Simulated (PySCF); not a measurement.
# C7H14AlNO (AlMe2(acnac)): the cost of one run

Programs: PySCF 2.14.0, with routines of our own; each step states its level. All values are computed. Atoms count from 0.

### 1 The system as given

24 atoms, charge 0, multiplicity 1; geometry from: GFN2-xTB.

### 2 Magnetic properties: GIAO KT3/def2-SVP

The job: settings as JSON, then the geometry in Å.

```
{"job": {"kind": "mag", "xc": "KT3", "basis": "def2-SVP"}, "charge": 0, "multiplicity": 1}
Al     1.234870     0.159590     0.872420
C      0.974200     0.132410     2.855450
H     -0.067270     0.030290     3.177880
H      1.347570     1.046310     3.327560
H      1.525230    -0.684780     3.328960
C      3.019370     0.162670    -0.030910
H      3.008390    -0.206410    -1.061870
H      3.750060    -0.446100     0.507770
H      3.451580     1.167520    -0.077760
O      0.150120     1.323420     0.107360
C     -0.895810     1.265820    -0.633570
C     -1.502310     2.573630    -1.057640
C     -1.448470     0.069210    -1.030510
C     -0.918490    -1.178160    -0.656170
C     -1.606870    -2.424310    -1.139910
N      0.143780    -1.295260     0.100030
H     -2.386400     2.427370    -1.669750
H     -1.762200     3.152640    -0.172950
H     -0.763800     3.147400    -1.615290
H     -2.326970     0.081020    -1.654170
H     -2.422880    -2.195900    -1.818830
H     -2.005260    -2.975580    -0.288240
H     -0.893250    -3.070370    -1.650240
H      0.394800    -2.262430     0.280390
```

Level: GIAO KT3/def2-SVP magnetisability, rotational g tensor and spin-rotation constants, non-relativistic, gas phase.

The run is started by

```console
OMP_NUM_THREADS=1 python excited_run.py task.json out
```

This one command runs all jobs of the session in turn.

**Question.** How long does this first job take on 1 thread of Arm Neoverse V2, shared host, and how much memory does it need?

About 86 s, with a peak of 0.77 GiB.
